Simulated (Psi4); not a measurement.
**B3N3H6 (borazine): a chain of runs**

Wanted: a geometry optimisation (singlet B3N3H6, B3LYP/def2-SVPD), then a single-point energy (doublet [B3N3H6]+, UB3LYP/def2-SVPD), then a structure relaxation (doublet [B3N3H6]+, UB3LYP/def2-SVPD), then the energy (doublet [B3N3H6]−, UB3LYP/def2-SVPD), then a geometry optimisation (doublet [B3N3H6]−, UB3LYP/def2-SVPD) of B3H6N3. 

Program for the calculation: Psi4 1.11.

### Step 1. The structure to begin with

B3N3H6: 12 atoms, total charge 0, spin state singlet. As SMILES, `B1NBNBN1`. The shape is that of a PBE0-D4/def2-TZVP (4 decimals) optimisation. This is one conformer, not always the lowest. The run starts from this shape.

Bond lengths: B1–N2 1.425 Å, N2–B3 1.425 Å, B3–N4 1.425 Å, N4–B5 1.425 Å, B1–N6 1.425 Å, B5–N6 1.425 Å, B1–H7 1.197 Å, N2–H8 1.006 Å, B3–H9 1.197 Å, N4–H10 1.006 Å, B5–H11 1.197 Å, N6–H12 1.006 Å. Some angles: B1–N2–B3 122.9°, N2–B1–N6 117.1°, N2–B3–N4 117.1°, B3–N4–B5 122.9°, N4–B5–N6 117.1°, B1–N6–B5 122.9°, B1–N2–H8 118.6°, B3–N2–H8 118.6°, N2–B1–H7 121.4°, N6–B1–H7 121.4°.

### Step 2. A structure relaxation at B3LYP/def2-SVPD (density fitting) (run 1)

Input file b3h6n3.sdf:

```

     RDKit          3D

 12 12  0  0  0  0  0  0  0  0999 V2000
   -0.7256   -1.2232    0.2537 B   0  0  0  0  0  0  0  0  0  0  0  0
    0.5242   -0.9566    0.8833 N   0  0  0  0  0  0  0  0  0  0  0  0
    1.2651    0.2386    0.6555 B   0  0  0  0  0  0  0  0  0  0  0  0
    0.7050    1.1885   -0.2464 N   0  0  0  0  0  0  0  0  0  0  0  0
   -0.5395    0.9846   -0.9091 B   0  0  0  0  0  0  0  0  0  0  0  0
   -1.2292   -0.2318   -0.6368 N   0  0  0  0  0  0  0  0  0  0  0  0
   -1.3269   -2.2370    0.4638 H   0  0  0  0  0  0  0  0  0  0  0  0
    0.8999   -1.6422    1.5164 H   0  0  0  0  0  0  0  0  0  0  0  0
    2.3136    0.4363    1.1987 H   0  0  0  0  0  0  0  0  0  0  0  0
    1.2102    2.0402   -0.4231 H   0  0  0  0  0  0  0  0  0  0  0  0
   -0.9866    1.8006   -1.6626 H   0  0  0  0  0  0  0  0  0  0  0  0
   -2.1101   -0.3980   -1.0933 H   0  0  0  0  0  0  0  0  0  0  0  0
  2  1  1  0
  3  2  1  0
  4  3  1  0
  5  4  1  0
  6  5  1  0
  6  1  1  0
  7  1  1  0
  8  2  1  0
  9  3  1  0
 10  4  1  0
 11  5  1  0
 12  6  1  0
M  END
$$$$
```

Input file run.py:

```python
import psi4
from rdkit import Chem

psi4.set_memory('1600 MB')
psi4.set_num_threads(1)
psi4.set_output_file('run.log', False)

rd = Chem.SDMolSupplier('b3h6n3.sdf', removeHs=False, sanitize=False)[0]
xyz = rd.GetConformer().GetPositions()
atoms = '\n'.join(f'{a.GetSymbol()} {x:.4f} {y:.4f} {z:.4f}' for a, (x, y, z) in zip(rd.GetAtoms(), xyz))
molecule = psi4.geometry('0 1\n' + atoms + '\nsymmetry c1')

result = psi4.optimize("b3lyp/def2-SVPD")
print(f'total energy {result:.8f} hartree = {result * 27.211386:.5f} eV')
molecule.save_xyz_file('final.xyz', False)
```

The run is started by

```
$ python run.py
```

run.log:

```text
-----------------------------------------

    			 OPTKING 3.0: for geometry optimizations

    			        with contributions from

    			-----------------------------------------

		 -- Optimization Parameters --
	GEOM_MAXITER                   =              50
	ALG_GEOM_MAXITER               =              50
	PRINT                          =               1
	OPT_TYPE                       =             MIN
	STEP_TYPE                      =             RFO
	PROGRAM                        =            PSI4
	STEEPEST_DESCENT_TYPE          =         OVERLAP
	CONJUGATE_GRADIENT_TYPE        =        FLETCHER
	OPT_COORDINATES                =        INTERNAL
	RFO_FOLLOW_ROOT                =           False
	RFO_ROOT                       =               0
	ACCEPT_SYMMETRY_BREAKING       =           False
	DYNAMIC_LVL                    =               0
	DYNAMIC_LVL_MAX                =               0
	IRC_STEP_SIZE                  =             0.2
	IRC_DIRECTION                  =         FORWARD
	IRC_POINTS                     =              20
	IRC_MODE                       =          NORMAL
	IRC_CONVERGENCE                =            -0.7
	INTRAFRAG_STEP_LIMIT           =             0.5
	INTRAFRAG_STEP_LIMIT_MIN       =           0.001
	INTRAFRAG_STEP_LIMIT_MAX       =             1.0
	INTERFRAG_STEP_LIMIT           =             0.5
	INTERFRAG_STEP_LIMIT_MIN       =           0.001
	INTERFRAG_STEP_LIMIT_MAX       =             1.0
	ENSURE_BT_CONVERGENCE          =           False
	SIMPLE_STEP_SCALING            =           False
	CONSECUTIVE_BACKSTEPS          =               0
	RFO_NORMALIZATION_MAX          =             100
	RSRFO_ALPHA_MAX                =     100000000.0
	PRINT_TRAJECTORY_XYZ_FILE      =           False
	WRITE_TRAJECTORY               =           False
	FROZEN_DISTANCE                =
	FROZEN_BEND                    =
gradient() will perform analytic gradient computation.

   => Loading Basis Set <=

    Name: DEF2-SVPD
    Role: ORBITAL
    Keyword: BASIS

         ---------------------------------------------------------
                                   SCF
                              RKS Reference
                        1 Threads,   1525 MiB Core
         ---------------------------------------------------------

  ==> Geometry <==

    Molecular point group: c1
    Full point group: C1

    Geometry (in Angstrom), charge = 0, multiplicity = 1:

       Center              X                  Y                   Z               Mass
    ------------   -----------------  -----------------  -----------------  -----------------
         B           -0.725601242938    -1.223216026879     0.253670395481    11.009305360000
         N            0.524198757062    -0.956616026879     0.883270395481    14.003074004430
         B            1.265098757062     0.238583973121     0.655470395481    11.009305360000
[... 8 lines of this table left out ...]
         H           -2.110101242938    -0.398016026879    -1.093329604519     1.007825032230

  Running in c1 symmetry.

  Rotational constants: A =      0.17712  B =      0.17711  C =      0.08856 [cm^-1]
  Rotational constants: A =   5309.99773  B =   5309.74406  C =   2654.93545 [MHz]
  Nuclear repulsion =  198.491511183773753

  Charge       = 0
  Multiplicity = 1
  Electrons    = 42
  Nalpha       = 21
  Nbeta        = 21

  ==> Algorithm <==

  SCF Algorithm Type is DF.
  DIIS enabled.
  MOM disabled.
  Fractional occupation disabled.
  Guess Type is SAD.
  Energy threshold   = 1.00e-08
  Density threshold  = 1.00e-08
  Integral threshold = 1.00e-12

  ==> Primary Basis <==

  Basis Set: DEF2-SVPD
    Blend: DEF2-SVPD
    Number of shells: 72
    Number of basis functions: 168
    Number of Cartesian functions: 180
    Spherical Harmonics?: true
    Max angular momentum: 2

  ==> DFT Potential <==

   => LibXC <=

    Version 7.1.2

   => Composite Functional: B3LYP <=

    B3LYP Hyb-GGA Exchange-Correlation Functional

    Deriv               =              1
    GGA                 =           TRUE
    Meta                =          FALSE

    Exchange Hybrid     =           TRUE
    MP2 Hybrid          =          FALSE

   => Exchange Functionals <=

    0.0800   Slater exchange
    0.7200         Becke 88

   => Exact (HF) Exchange <=

    0.2000               HF

   => Correlation Functionals <=

    0.1900   Vosko, Wilk & Nusair (VWN5_RPA)
    0.8100   Lee, Yang & Parr

   => LibXC Density Thresholds  <==

    XC_HYB_GGA_XC_B3LYP:  1.00E-15

   => Molecular Quadrature <=

    Radial Scheme          =       TREUTLER
    Pruning Scheme         =           NONE
    Nuclear Scheme         =       TREUTLER

    Blocking Scheme        =         OCTREE
    BS radius alpha        =              1
    Pruning alpha          =              1
    Radial Points          =             75
    Spherical Points       =            302
    Total Points           =         256238
    Total Blocks           =           1937
    Max Points             =            256
    Max Functions          =            168
    Weights Tolerance      =       1.00E-15

   => Loading Basis Set <=

    Name: (DEF2-SVPD AUX)
    Role: JKFIT
    Keyword: DF_BASIS_SCF

  ==> Integral Setup <==

  DFHelper Memory: AOs need 0.126 GiB; user supplied 0.126 GiB.
  SCF_SUBTYPE=INCORE selected. In-core MEM_DF algorithm will be used.
  Using in-core AOs.

  ==> MemDFJK: Density-Fitted J/K Matrices <==

[... 39 lines left out ...]
                           Total Energy        Delta E     RMS |[F,P]|
[... 1 line left out ...]
   @DF-RKS iter SAD:  -241.81903538719456   -2.41819e+02   0.00000e+00
   @DF-RKS iter   1:  -241.92291232447513   -1.03877e-01   6.84299e-03 ADIIS/DIIS
   @DF-RKS iter   2:  -240.94580712739571    9.77105e-01   1.06280e-02 ADIIS/DIIS
   @DF-RKS iter   3:  -242.52092538977138   -1.57512e+00   4.45922e-04 ADIIS/DIIS
   @DF-RKS iter   4:  -242.52396342605036   -3.03804e-03   9.06816e-05 DIIS
   @DF-RKS iter   5:  -242.52407169935321   -1.08273e-04   2.86214e-05 DIIS
   @DF-RKS iter   6:  -242.52408137881412   -9.67946e-06   5.70562e-06 DIIS
   @DF-RKS iter   7:  -242.52408196890451   -5.90090e-07   6.58262e-07 DIIS
   @DF-RKS iter   8:  -242.52408197589597   -6.99146e-09   8.89223e-08 DIIS
[... 17 lines left out ...]
	                                 ==> Convergence Check <==
[... 1 line left out ...]
	Measures of convergence in internal coordinates in au.
[... 4 lines left out ...]
	   Step    Total Energy     Delta E     Max Force     RMS Force      Max Disp      RMS Disp   ~
[... 1 line left out ...]
	  Convergence Criteria     1.00e-06 *    3.00e-04 *             o    1.20e-03 *             o~
[... 137 lines left out ...]
    Weights Tolerance      =       1.00E-15
[... 62 lines left out ...]
                           Total Energy        Delta E     RMS |[F,P]|
[... 1 line left out ...]
   @DF-RKS iter   0:  -242.49546429435512   -2.42495e+02   2.74152e-04
   @DF-RKS iter   1:  -242.52408924286507   -2.86249e-02   1.34937e-04 ADIIS/DIIS
   @DF-RKS iter   2:  -242.52384903960626    2.40203e-04   2.00305e-04 ADIIS/DIIS
   @DF-RKS iter   3:  -242.52437179113650   -5.22752e-04   1.64021e-05 DIIS
   @DF-RKS iter   4:  -242.52437582396979   -4.03283e-06   2.98139e-06 DIIS
   @DF-RKS iter   5:  -242.52437593171069   -1.07741e-07   2.81003e-07 DIIS
   @DF-RKS iter   6:  -242.52437593281516   -1.10447e-09   3.69196e-08 DIIS
   @DF-RKS iter   7:  -242.52437593282568   -1.05160e-11   2.99333e-08 DIIS
   @DF-RKS iter   8:  -242.52437593283693   -1.12550e-11   3.11829e-09 DIIS
  Energy and wave function converged.
[... 27 lines left out ...]
    Final Occupation by Irrep:
[... 5 lines left out ...]
  @DF-RKS Final Energy:  -242.52437593283693
[... 3 lines left out ...]
    Nuclear Repulsion Energy =            197.5536667786685712
    One-Electron Energy =                -718.0749306751461063
    Two-Electron Energy =                 306.5501917559060416
    DFT Exchange-Correlation Energy =     -28.5533037922654316
    Empirical Dispersion Energy =           0.0000000000000000
    VV10 Nonlocal Energy =                  0.0000000000000000
    Total Energy =                       -242.5243759328369322
[... 14 lines left out ...]
 Dipole X            :         -0.0000122           -0.0000293           -0.0000415
 Dipole Y            :          0.0000255           -0.0001304           -0.0001050
 Dipole Z            :         -0.0000831            0.0000998            0.0000168
[... 108 lines left out ...]
    Weights Tolerance      =       1.00E-15
[... 47 lines left out ...]
	                                 ==> Convergence Check <==

	Measures of convergence in internal coordinates in au.

	Criteria marked as inactive (o), active & met (*), and active & unmet ( ).

	----------------------------------------------------------------------------------------------
	   Step    Total Energy     Delta E     Max Force     RMS Force      Max Disp      RMS Disp
	----------------------------------------------------------------------------------------------
	  Convergence Criteria     1.00e-06 *    3.00e-04 *             o    1.20e-03 *             o
	----------------------------------------------------------------------------------------------
	     2    -242.52437593   -2.94e-04      1.67e-04 *    8.38e-05 o    7.36e-04 *    3.09e-04 o  ~
	----------------------------------------------------------------------------------------------

Next Geometry in Ang
	Fragment 1 (Ang)

	    B  -0.7290461231  -1.2290294012   0.2548767039
	    N   0.5265927924  -0.9609126873   0.8872987722
	    B   1.2711522105   0.2397440070   0.6586300815
[... 8 lines of this table left out ...]
	    H  -2.1198555213  -0.3998438471  -1.0983390524

    Final optimized geometry and variables:
    Molecular point group: c1
    Full point group: C1

    Geometry (in Angstrom), charge = 0, multiplicity = 1:

    B           -0.728984327199    -1.228966881993     0.254821241787
    N            0.526711495599    -0.961192153246     0.887530834777
    B            1.271030387210     0.239717798621     0.658541729417
[... 8 lines of this table left out ...]
    H           -2.120381477673    -0.399943976007    -1.098584331027

52
	   0.003874  -0.001937   0.020811  -0.010407   0.020812  -0.010407  -0.057749
	   0.003873  -0.001938  -0.010405  -0.004866   0.002433  -0.001935  -0.001937
	  -0.010404   0.002433   0.000001   0.000001   0.000000   0.000000  -0.000000
[... 322 lines of this table left out ...]
	  -0.003268  -0.000525  -0.000656  -0.003290   0.008395

INFO     [psi4.optking.molsys:949] Projected (PHP) Hessian matrix
	   0.385125  -0.014497   0.000556  -0.017244   0.001067   0.017334   0.000644
	   0.033982   0.001113   0.017581   0.000575   0.001023  -0.035296   0.017723
	  -0.000395   0.000219  -0.032815   0.016402   0.000355  -0.000135   0.017574
[... 428 lines of this table left out ...]
	  -0.003268  -0.000525  -0.000656  -0.003290   0.008395

INFO     [psi4.optking.opt_helper:183]
	         Geometry (au)                                       Gradient (au)
  -1.3775807282  -2.3224108242   0.4815423579		   0.0001269643   0.0001937715  -0.0000420060
   0.9953404738  -1.8163899236   1.6771902056		   0.0000597088  -0.0001886467   0.0001489847
   2.4018993290   0.4530009868   1.2444635108		  -0.0002255122  -0.0000578207  -0.0001116178
[... 8 lines of this table left out ...]
  -4.0069402743  -0.7557845802  -2.0760235114		  -0.0001300511  -0.0000311203  -0.0000636262

INFO     [psi4.optking.stepAlgorithms:368] 	Current Step Report

	Current energy:      -242.5243759328
	Energy change for the previous step:
		Actual       :        -0.0002939568
		Projected    :        -0.0003036195

INFO     [psi4.optking.stepAlgorithms:371] 	Energy ratio =    0.96818
INFO     [psi4.optking.stepAlgorithms:399] 	Energy ratio indicates good step.
INFO     [psi4.optking.stepAlgorithms:400] 	Intrafrag trust radius increased to      1.
INFO     [psi4.optking.stepAlgorithms:929] 	Using RFO solution 1.
INFO     [psi4.optking.displace:100] 	Determining Cartesian step for fragment 1.

	        --- Internal Coordinate Step in ANG or DEG, aJ/ANG or AJ/DEG ---
	-------------------------------------------------------------------------------
	           Coordinate      Previous         Force          Change          New
	           ----------      --------        ------          ------        ------
	               R(1,2)       1.43136       -0.00083       -0.00011       1.43125
	               R(1,6)       1.43137       -0.00088       -0.00012       1.43124
	               R(1,7)       1.20262       -0.00062       -0.00015       1.20247
[... 50 lines of this table left out ...]
	         D(11,5,6,12)       0.00000        0.00000        0.00000       0.00000
	-------------------------------------------------------------------------------

	                            ===> Fragment 1 <==

	 Z (Atomic Numbers)          Masses                          Geom
	       5.000000            11.009305         -1.37769751 -2.32252897  0.48164717
	       7.000000            14.003074          0.99511616 -1.81586181  1.67675167
	       5.000000            11.009305          2.40212954  0.45305051  1.24463047
[... 8 lines of this table left out ...]
	       1.000000             1.007825         -4.00594636 -0.75559536 -2.07556000

	 - Coordinate -           - BOHR/RAD -       - ANG/DEG -
	 R(1,2)           =         2.704668           1.431249
	 R(1,6)           =         2.704659           1.431244
	 R(1,7)           =         2.272341           1.202471
[... 50 lines of this table left out ...]
	 D(11,5,6,12)     =         0.000000           0.000000

	                                 ==> Convergence Check <==

	Measures of convergence in internal coordinates in au.

	Criteria marked as inactive (o), active & met (*), and active & unmet ( ).

	----------------------------------------------------------------------------------------------
	   Step    Total Energy     Delta E     Max Force     RMS Force      Max Disp      RMS Disp
	----------------------------------------------------------------------------------------------
	  Convergence Criteria     1.00e-06 *    3.00e-04 *             o    1.20e-03 *             o
	----------------------------------------------------------------------------------------------
	     2    -242.52437593   -2.94e-04      1.67e-04 *    8.38e-05 o    7.36e-04 *    3.09e-04 o  ~
	----------------------------------------------------------------------------------------------

	                      ===> Final Convergence Report <===

	----------------------------------------------------------------------------
	|   Required Criteria    |  One or More Criteria  |   Alternate Criteria   |
	----------------------------------------------------------------------------
	| [x]     max_force      | [ ]       max_DE       |                        |
	|                        | [x]      max_disp      |                        |
	----------------------------------------------------------------------------

	Fragment 1 (Ang)

	    B  -0.7290461231  -1.2290294012   0.2548767039
	    N   0.5265927924  -0.9609126873   0.8872987722
	    B   1.2711522105   0.2397440070   0.6586300815
[... 8 lines of this table left out ...]
	    H  -2.1198555213  -0.3998438471  -1.0983390524

	==> Optimization Summary <==

	Measures of convergence in internal coordinates in au. (Any backward steps not shown.)

	---------------------------------------------------------------------------------------------------------------  ~

	 Step         Total Energy             Delta E       MAX Force       RMS Force        MAX Disp        RMS Disp   ~

	---------------------------------------------------------------------------------------------------------------  ~

	     1    -242.524081976009   -242.524081976009      0.00535086      0.00213968      0.01279070      0.00534660  ~
	     2    -242.524375932837     -0.000293956828      0.00016715      0.00008381      0.00073626      0.00030870  ~
	----------------------------------------------------------------------------------------------------------------
```

On the terminal:

```text
Optimizer: Optimization complete!
total energy -242.52437593 hartree = -6599.42441 eV
```

It took 30 s on 1 thread of Intel Xeon 6975P-C (Granite Rapids), shared host; peak memory 0.98 GiB.

After the run. Bond lengths: B1–N2 1.431 Å, N2–B3 1.431 Å, B3–N4 1.431 Å, N4–B5 1.431 Å, B1–N6 1.431 Å, B5–N6 1.431 Å, B1–H7 1.203 Å, N2–H8 1.011 Å, B3–H9 1.203 Å, N4–H10 1.011 Å, B5–H11 1.203 Å, N6–H12 1.011 Å. Some angles: B1–N2–B3 122.9°, N2–B1–N6 117.2°, N2–B3–N4 117.2°, B3–N4–B5 122.8°, N4–B5–N6 117.2°, B1–N6–B5 122.8°, B1–N2–H8 118.6°, B3–N2–H8 118.6°, N2–B1–H7 121.4°, N6–B1–H7 121.4°.

### Step 3. The doublet cation: the energy at UB3LYP/def2-SVPD (density fitting) (run 2)

Input file b3h6n3.dat:

```
memory 1.6 GB

molecule geom {
  1 2
  B
  N 1 1.431362
  B 2 1.431303 1 122.85071
  N 3 1.431341 2 117.15483 1 0.00244
  B 4 1.431383 3 122.84027 2 -0.00101
  N 5 1.43136 4 117.16087 3 0.00117
  H 1 1.202618 2 121.42273 3 179.99961
  H 2 1.010897 3 118.57604 4 -179.9973
  H 3 1.202597 2 121.41842 8 0.0015
  H 4 1.01088 3 118.58034 9 0.00156
  H 5 1.202589 6 121.41809 1 179.9972
  H 6 1.010889 5 118.58208 11 0.00038
  symmetry c1
}

set globals {
  reference uks
}

energy('b3lyp/def2-SVPD')
print_variables()
```

The run is started by

```
$ psi4 b3h6n3.dat b3h6n3.out -n 1
```

b3h6n3.out (excerpt; [...] marks lines left out):

```text
[...]
  Running in c1 symmetry.
[...]
  Nuclear repulsion =  197.553692063220069
[...]
  Multiplicity = 2
[...]
  Nalpha       = 21
  Nbeta        = 20
[...]
    Number of basis functions: 168
[...]
   @DF-UKS iter   1:  -241.58935457351328    1.83731e-01   6.46418e-03 DIIS/ADIIS
[...]
   @DF-UKS iter  18:  -242.15033532658316   -7.07573e-07   9.03993e-07 DIIS
[...]
   @S^2 Observed:                7.629888663E-01
[...]
  @DF-UKS Final Energy:  -242.15033532658316
   => Energetics <=
    Nuclear Repulsion Energy =            197.5536920632200690
    One-Electron Energy =                -708.2310009557656940
    Two-Electron Energy =                 296.8360896095011299
    DFT Exchange-Correlation Energy =     -28.3091160435386335
    Empirical Dispersion Energy =           0.0000000000000000
    VV10 Nonlocal Energy =                  0.0000000000000000
    Total Energy =                       -242.1503353265831322
[...]
```

Wall time 35 s (1 thread of Intel Xeon 6975P-C (Granite Rapids), shared host); peak memory 0.9 GiB.

(Part 1 of 3 ends here.)
